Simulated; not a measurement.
# YNbO4: a O atom hops into a vacancy

One O atom is taken out of a 1×1×2 supercell of YNbO4. How high is the barrier for its neighbour O4, 2.90 Å away, to move into the hole? The program relaxes both ends, then the band.

All numbers below are computed with an electronic-structure code (DFT PBE, plane waves, PAW, scalar-relativistic, no spin polarisation).

## (1) The system as given

The cell holds 23 atoms (Nb4O15Y4): a = 6.561 Å, b = 6.561 Å, c = 10.685 Å, α = 67.90°, β = 67.90°, γ = 114.52°.

The empty site lies at (0.73, -2.38, 0.79) Å, and O4 starts at (2.35, -0.44, -0.63) Å. All atoms were shaken by about 0.02 Å to break the symmetry.

Structure file:

```xyz
23
Lattice="3.5481 5.5186 0.0000 3.5481 -5.5186 0.0000 7.4319 0.0000 -7.6772" Properties=species:S:1:pos:R:3 pbc="T T T"
O     4.2134    0.4673   -2.5425
O     8.4841    0.4724   -3.2661
O     6.6391   -0.4731   -1.2961
O     2.3468   -0.4401   -0.6271
Y     6.3156    1.3886   -2.8617
Y     4.4801   -1.3518   -0.9646
Nb    6.3276   -3.9395   -2.8827
Nb    4.4501    3.9242   -0.9505
O     4.6755    3.1454   -2.7185
O     8.0219    3.0704   -3.0372
O     6.1423   -3.1352   -1.1647
O     2.8195   -3.1457   -0.8077
O     7.8680    0.4633   -6.4019
O    12.2151    0.4303   -7.0447
O    10.3231   -0.4439   -5.1629
O     6.0433   -0.4628   -4.4728
Y    10.0551    1.3247   -6.6920
Y     8.1905   -1.3288   -4.7843
Nb   10.0551   -3.9126   -6.7023
Nb    8.1967    3.9269   -4.7936
O     8.3883    3.1099   -6.5133
O     9.8320   -3.1343   -4.9638
O     6.5593   -3.1016   -4.6156
```

## (2) Relaxing the ends and the band

crystal.atoms is the first end and neb.final_atoms the second, which differs in O4 alone.

Input file input.yaml:

```yaml
crystal:
  lattice:
    - [3.548119, 5.518568, 0.0]
    - [3.548119, -5.518568, 0.0]
    - [7.43194, 0.0, -7.677208]
  atoms:
    - { symbol: O, position: [0.28924552, 0.20456608, 0.33118021] }
    - { symbol: O, position: [0.79282435, 0.70723129, 0.4254236] }
    - { symbol: O, position: [0.7158973, 0.80162073, 0.16883085] }
    - { symbol: O, position: [0.20528756, 0.28503239, 0.08168818] }
    - { symbol: "Y", position: [0.6254212, 0.37380452, 0.37274912] }
    - { symbol: "Y", position: [0.37726804, 0.62221991, 0.1256423] }
    - { symbol: Nb, position: [0.14150255, 0.85536686, 0.37548635] }
    - { symbol: Nb, position: [0.85298722, 0.14189554, 0.12380759] }
    - { symbol: O, position: [0.5729979, 0.00303334, 0.35410419] }
    - { symbol: O, position: [0.99430328, 0.43793463, 0.39561425] }
    - { symbol: O, position: [0.4226326, 0.99075305, 0.151703] }
    - { symbol: O, position: [0.00213392, 0.5721553, 0.10520308] }
    - { symbol: O, position: [0.27739585, 0.19344218, 0.83388196] }
    - { symbol: O, position: [0.79930254, 0.7213373, 0.91761568] }
    - { symbol: O, position: [0.71019353, 0.79062583, 0.67249981] }
    - { symbol: O, position: [0.19953097, 0.28339015, 0.58260245] }
    - { symbol: "Y", position: [0.6240624, 0.38402611, 0.87167689] }
    - { symbol: "Y", position: [0.38114482, 0.62193267, 0.62318584] }
    - { symbol: Nb, position: [0.14816154, 0.85714642, 0.87301438] }
    - { symbol: Nb, position: [0.8569395, 0.14535973, 0.62439475] }
    - { symbol: O, position: [0.5753038, 0.01177458, 0.8483982] }
    - { symbol: O, position: [0.42438491, 0.99233948, 0.6465669] }
    - { symbol: O, position: [0.01366415, 0.57569944, 0.60120502] }
kpoints:
  mp_grid: { grid: [3, 3, 2] }
magnetization:
  spin_polarized: false
scf:
  occupations: { method: cold, width: 0.15 }
hamiltonian:
  pseudopotentials: { kind: paw }
  xc: pbe
basis:
  ecutwfc: 420
neb:
  images: 5
  relax_end_points: true
  climbing: true
  f_tol: 0.1
  max_iterations: 40
  order_check: false
  final_atoms:
    - { symbol: O, position: [0.28924552, 0.20456608, 0.33118021] }
    - { symbol: O, position: [0.79282435, 0.70723129, 0.4254236] }
    - { symbol: O, position: [0.7158973, 0.80162073, 0.16883085] }
    - { symbol: O, position: [-0.00546076, 0.42583238, -0.10301704] }
    - { symbol: "Y", position: [0.6254212, 0.37380452, 0.37274912] }
    - { symbol: "Y", position: [0.37726804, 0.62221991, 0.1256423] }
    - { symbol: Nb, position: [0.14150255, 0.85536686, 0.37548635] }
    - { symbol: Nb, position: [0.85298722, 0.14189554, 0.12380759] }
    - { symbol: O, position: [0.5729979, 0.00303334, 0.35410419] }
    - { symbol: O, position: [0.99430328, 0.43793463, 0.39561425] }
    - { symbol: O, position: [0.4226326, 0.99075305, 0.151703] }
    - { symbol: O, position: [0.00213392, 0.5721553, 0.10520308] }
    - { symbol: O, position: [0.27739585, 0.19344218, 0.83388196] }
    - { symbol: O, position: [0.79930254, 0.7213373, 0.91761568] }
    - { symbol: O, position: [0.71019353, 0.79062583, 0.67249981] }
    - { symbol: O, position: [0.19953097, 0.28339015, 0.58260245] }
    - { symbol: "Y", position: [0.6240624, 0.38402611, 0.87167689] }
    - { symbol: "Y", position: [0.38114482, 0.62193267, 0.62318584] }
    - { symbol: Nb, position: [0.14816154, 0.85714642, 0.87301438] }
    - { symbol: Nb, position: [0.8569395, 0.14535973, 0.62439475] }
    - { symbol: O, position: [0.5753038, 0.01177458, 0.8483982] }
    - { symbol: O, position: [0.42438491, 0.99233948, 0.6465669] }
    - { symbol: O, position: [0.01366415, 0.57569944, 0.60120502] }
```

Started as:

```console
dft run input.yaml --threads 4 --pin off --max-ram 8192MiB --backend cpu --events-out ev --progress --plain --runs-dir out
```

The log of the run, shortened:

```text
Warning: neb: disabling space-group detection — the band's intermediate images generally break the endpoint symmetry, so no spatial operation reduces the k-mesh or symmetrises the density, except that a semilocal band can use its path's symmetry ahead of convergence; time reversal is [...]
Warning: RAYON_NUM_THREADS=4 ignored (pool sized by the plan → 4); use --threads N
[...]
Pseudopotentials: kind: paw
Pseudopotential: O, paw, valence charge 6, recommended cutoff 420 eV (normal), O.paw
Pseudopotential: Y, paw, valence charge 11, recommended cutoff 420 eV (normal), Y.paw
Pseudopotential: Nb, paw, valence charge 13, recommended cutoff 420 eV (normal), Nb.paw
Functional definition: PBE
[...]
parallel-image band execution: 4 concurrent image workers
NEB image 0
Crystal: 23 atoms, lattice volume = 300.648 Å³
Basis set: ecut = 420 eV, 5815 PW (Γ), exchange–correlation on 90×90×144 points (8 copies of the dense FFT grid, shifted against one another)
Bands: 116, of which v1, the nominal top of the filled ones, is band 93 counted from 1 (92 counted from 0)
Symmetry: 1 space group operations
k-points: 10 of 18 (time reversal used)
[...]
SCF iter   1: F=—  HF=-42148.361068 eV  |F-HF|=—  |Δ(HF+E_count)|=         —  Δρ=4.50e-3  dr2=7.32e-2  ethr=1.77e-3  ⟨swp⟩=5.2  Hψ=4239  notcnv=0
[...]
SCF iter  10: F=-42148.352298 eV  HF=-42148.352298 eV  |F-HF|=6.33e-9  |Δ(HF+E_count)|=   9.07e-9  S|Δr|=  5.61e-11  Δρ=1.79e-6  dr2=9.33e-9  ethr=5.38e-11  ⟨swp⟩=2.0  Hψ=3646  notcnv=0
[...]
NSCF: frozen V_eff on 10 k-points
NEB image 6
[...]
NSCF: frozen V_eff on 10 k-points
NEB end point (image 0): max|allowed force component| = 1.825e0 eV/Å (the criterion of neb.relax_end_points is 2.000e-2)
NEB end point (image 6): max|allowed force component| = 1.846e0 eV/Å (the criterion of neb.relax_end_points is 2.000e-2)
NEB image 0, for its relaxation
[...]
[...]
```

## (3) The output, continued

The log, continued, shortened:

```text
[...]
NEB image 0, for its relaxation
[...]
NEB image 0, for its relaxation
[...]
NEB image 0, for its relaxation
[...]
NEB image 0, for its relaxation
[...]
NEB image 0, for its relaxation
[...]
NEB image 0, for its relaxation
[...]
NEB image 0
[...]
NSCF: frozen V_eff on 10 k-points
NEB end point (image 0): relaxed in 65 SCF iterations, 0.457454 eV lower, largest move of an atom 0.131 Å; not tested for a saddle point
NEB image 6, for its relaxation
[...]
NEB image 6, for its relaxation
[...]
NEB image 6, for its relaxation
[...]
NEB image 6, for its relaxation
[...]
    - { symbol: O, position: [0.29438280594031463, 0.1881986716947166, 0.8261390363602988] }
    - { symbol: O, position: [0.791285205091656, 0.6580169675977215, 0.9346325582783191] }
    - { symbol: O, position: [0.7576530008178137, 0.8117022250078771, 0.6526461582060774] }
    - { symbol: O, position: [0.2145214526975041, 0.2876247852691829, 0.5808580397243942] }
    - { symbol: Y, position: [0.6217514521076625, 0.3769637302873753, 0.8641507948618665] }
    - { symbol: Y, position: [0.388943504791717, 0.6177862953220948, 0.6296733189131588] }
    - { symbol: Nb, position: [0.15772624106797906, 0.8318849278225072, 0.8820082812433507] }
    - { symbol: Nb, position: [0.8681154286964871, 0.15033269957941975, 0.6225771267445095] }
    - { symbol: O, position: [0.5688648961451364, -0.01355938291728842, 0.8579291090743881] }
    - { symbol: O, position: [0.42544057063369134, 0.9722842547883571, 0.649265465588595] }
    - { symbol: O, position: [-0.009089356262553694, 0.539503620681368, 0.6200902124377471] }
```

It took 59 min on 4 threads of Arm Neoverse V1, shared host; peak memory 2.6 GiB.

## (4) What the band shows

Images 0 and 6 are the ends. Energies count from image 0; the path length is the program's own measure over all atoms.

| image | path (Å) | energy (eV) | O4 x y z (Å) | band force (eV/Å) |
| --- | --- | --- | --- | --- |
| 0 | 0.000 | 0.0000 | 2.36 -0.49 -0.55 | - |
| 1 | 0.607 | 0.3788 | 2.24 -0.79 -0.16 | 0.009 |
| 2 | 1.214 | 1.2895 | 2.04 -1.13 0.22 | 0.017 |
| 3* | 1.821 | 1.6037 | 1.80 -1.51 0.55 | 0.035 |
| 4 | 2.547 | 1.4559 | 1.38 -1.91 0.72 | 0.093 |
| 5 | 3.274 | 1.0763 | 1.11 -2.12 0.78 | 0.079 |
| 6 | 4.000 | 0.3629 | 0.71 -2.34 0.73 | - |

The star marks the climbing image.

image, energy (eV) and a bar:
```
        0      0.000 
        1      0.379 #######
        2      1.289 ########################
        3      1.604 ##############################
        4      1.456 ###########################
        5      1.076 ####################
        6      0.363 #######
```

The top of the band by iteration:

| iteration | highest image above image 0 (eV) | largest band force (eV/Å) |
| --- | --- | --- |
| 1 | 21.6832 | 89.503 |
| 3 | 4.4989 | 15.242 |
| 5 | 2.0923 | 3.224 |
| 7 | 1.7148 | 0.594 |
| 9 | 1.7829 | 0.939 |
| 11 | 1.9288 | 0.512 |
| 13 | 1.8101 | 0.390 |
| 15 | 1.7217 | 0.319 |
| 17 | 1.6179 | 0.532 |
| 19 | 1.5996 | 0.413 |
| 21 | 1.6052 | 0.261 |
| 22 | 1.6037 | 0.093 |

The band as a trajectory file:

```xyz
23
Lattice="3.548 5.519 0.000 3.548 -5.519 0.000 7.432 0.000 -7.677" Properties=species:S:1:pos:R:3 pbc="T T T" image=0 dE=0.0000
O     4.214    0.429   -2.517
O     8.486    0.475   -3.239
O     6.592   -0.457   -1.268
O     2.359   -0.492   -0.547
Y     6.339    1.326   -2.887
Y     4.487   -1.332   -0.954
Nb    6.376   -3.903   -2.887
Nb    4.494    3.903   -0.979
O     4.682    3.087   -2.740
O     7.978    3.114   -3.062
O     6.168   -3.126   -1.106
O     2.793   -3.117   -0.816
O     7.932    0.427   -6.349
O    12.125    0.520   -7.076
O    10.337   -0.449   -5.130
O     6.086   -0.446   -4.443
Y    10.002    1.312   -6.718
Y     8.222   -1.321   -4.783
Nb   10.041   -3.924   -6.743
Nb    8.215    3.929   -4.797
O     8.390    3.117   -6.551
O     9.752   -3.113   -5.013
O     6.572   -3.105   -4.662
23
Lattice="3.548 5.519 0.000 3.548 -5.519 0.000 7.432 0.000 -7.677" Properties=species:S:1:pos:R:3 pbc="T T T" image=1 dE=0.3788
O     4.187    0.394   -2.450
O     8.484    0.454   -3.240
O     6.589   -0.535   -1.249
O     2.236   -0.785   -0.162
Y     6.345    1.319   -2.917
Y     4.446   -1.361   -0.953
Nb    6.390   -3.921   -2.939
Nb    4.408    3.765   -0.956
O     4.652    3.026   -2.775
O     8.005    3.107   -3.088
O     6.123   -3.215   -1.136
O     2.854   -3.188   -0.876
O     7.900    0.504   -6.293
O    12.118    0.567   -7.120
O    10.375   -0.357   -5.047
O     6.093   -0.412   -4.450
Y     9.997    1.310   -6.706
Y     8.231   -1.289   -4.797
Nb   10.036   -3.880   -6.761
Nb    8.223    3.956   -4.803
O     8.376    3.166   -6.567
O     9.756   -3.027   -5.040
O     6.549   -3.066   -4.707
23
Lattice="3.548 5.519 0.000 3.548 -5.519 0.000 7.432 0.000 -7.677" Properties=species:S:1:pos:R:3 pbc="T T T" image=2 dE=1.2895
O     4.179    0.361   -2.408
O     8.485    0.447   -3.272
O     6.605   -0.564   -1.256
O     2.038   -1.127    0.222
Y     6.353    1.318   -2.935
Y     4.461   -1.383   -0.960
Nb    6.411   -3.935   -2.962
Nb    4.309    3.649   -0.930
O     4.614    2.975   -2.812
O     8.027    3.105   -3.085
O     6.088   -3.270   -1.139
O     2.890   -3.189   -0.928
O     7.853    0.556   -6.305
O    12.112    0.632   -7.152
O    10.406   -0.314   -5.005
O     6.101   -0.405   -4.454
Y     9.991    1.317   -6.672
Y     8.240   -1.273   -4.825
Nb   10.052   -3.795   -6.777
Nb    8.236    3.962   -4.793
O     8.365    3.187   -6.576
O     9.766   -2.996   -5.031
O     6.519   -3.048   -4.738
23
Lattice="3.548 5.519 0.000 3.548 -5.519 0.000 7.432 0.000 -7.677" Properties=species:S:1:pos:R:3 pbc="T T T" image=3 dE=1.6037
O     4.179    0.333   -2.384
O     8.487    0.442   -3.298
O     6.640   -0.581   -1.264
O     1.799   -1.515    0.546
Y     6.362    1.318   -2.937
Y     4.502   -1.405   -0.990
Nb    6.437   -3.943   -2.966
Nb    4.226    3.543   -0.918
O     4.591    2.929   -2.849
O     8.046    3.101   -3.076
O     6.057   -3.310   -1.127
O     2.903   -3.146   -0.955
O     7.852    0.586   -6.342
O    12.088    0.735   -7.175
O    10.419   -0.298   -5.011
O     6.099   -0.403   -4.459
Y     9.966    1.351   -6.634
Y     8.252   -1.263   -4.834
Nb   10.066   -3.720   -6.771
Nb    8.241    3.961   -4.780
O     8.346    3.214   -6.587
O     9.785   -3.018   -4.985
O     6.490   -3.027   -4.761
23
Lattice="3.548 5.519 0.000 3.548 -5.519 0.000 7.432 0.000 -7.677" Properties=species:S:1:pos:R:3 pbc="T T T" image=4 dE=1.4559
O     4.170    0.342   -2.321
O     8.490    0.458   -3.286
O     6.651   -0.615   -1.365
O     1.383   -1.913    0.722
Y     6.438    1.312   -2.932
Y     4.538   -1.414   -0.985
Nb    6.514   -3.889   -2.914
Nb    4.153    3.435   -1.069
O     4.694    2.927   -2.938
O     8.067    3.129   -3.037
O     6.007   -3.315   -0.990
O     2.843   -3.059   -0.937
O     7.885    0.563   -6.421
O    12.073    0.736   -7.157
O    10.403   -0.324   -5.063
O     6.079   -0.375   -4.468
Y     9.934    1.371   -6.551
Y     8.263   -1.234   -4.786
Nb   10.042   -3.733   -6.753
Nb    8.247    3.946   -4.764
O     8.326    3.234   -6.593
O     9.899   -3.051   -4.952
O     6.465   -2.972   -4.761
23
Lattice="3.548 5.519 0.000 3.548 -5.519 0.000 7.432 0.000 -7.677" Properties=species:S:1:pos:R:3 pbc="T T T" image=5 dE=1.0763
O     4.201    0.388   -2.427
O     8.482    0.437   -3.283
O     6.635   -0.568   -1.350
O     1.106   -2.123    0.778
Y     6.382    1.300   -2.897
Y     4.503   -1.372   -0.978
Nb    6.377   -3.954   -2.857
Nb    4.529    3.807   -1.058
O     4.651    2.965   -2.817
O     8.033    3.112   -3.041
O     5.986   -3.328   -1.080
O     2.828   -3.076   -0.886
O     7.890    0.526   -6.404
O    12.096    0.648   -7.127
O    10.363   -0.374   -5.082
O     6.081   -0.405   -4.462
Y     9.956    1.344   -6.630
Y     8.226   -1.290   -4.790
Nb   10.025   -3.802   -6.739
Nb    8.219    3.938   -4.769
O     8.349    3.200   -6.568
O     9.880   -3.080   -4.940
O     6.493   -3.054   -4.679
23
Lattice="3.548 5.519 0.000 3.548 -5.519 0.000 7.432 0.000 -7.677" Properties=species:S:1:pos:R:3 pbc="T T T" image=6 dE=0.3629
O     4.241    0.427   -2.491
O     8.441    0.405   -3.261
O     6.659   -0.423   -1.309
O     0.706   -2.344    0.729
Y     6.340    1.341   -2.860
Y     4.533   -1.348   -0.960
Nb    6.320   -3.993   -2.835
Nb    4.598    3.998   -0.961
O     4.703    3.120   -2.668
O     7.939    3.121   -3.072
O     5.905   -3.289   -1.127
O     2.821   -3.014   -0.766
O     7.958    0.444   -6.439
O    12.159    0.476   -7.116
O    10.318   -0.452   -5.148
O     6.089   -0.429   -4.468
Y    10.055    1.363   -6.678
Y     8.192   -1.355   -4.796
Nb   10.060   -3.925   -6.735
Nb    8.211    3.942   -4.785
O     8.425    3.129   -6.519
O     9.790   -3.154   -5.001
O     6.558   -3.127   -4.584
```

## (5) Outcome

```
                    quantity                                                                   value
      relaxation of the ends  0.457 eV lower, moves up to 0.13 Å; 0.546 eV lower, moves up to 0.29 Å
            barrier forwards                                                                 1.60 eV
           barrier backwards                                                                 1.24 eV
second end relative to first                                                               +0.363 eV
               highest image                                                   3 of 0 to 6, climbing
             band iterations                                                                      22
```

The barrier from the first end is 1.60 eV, 62 times kT at 300 K, which at an assumed attempt frequency of 10^13 s⁻¹ means a rate near 10^-14 s⁻¹. The second end lies 0.36 eV above the first, so the ends are not equivalent, and the barrier differs by direction (1.60 forwards, 1.24 eV back). The input switches the test of curvatures off, so the top was not shown to be a first-order saddle. The cell of 23 atoms is small, so the barrier is not converged with size. The vacancy is neutral; charged ones, often the stable form in such a crystal, weren't run, and their barriers can differ. The k-mesh is coarse.
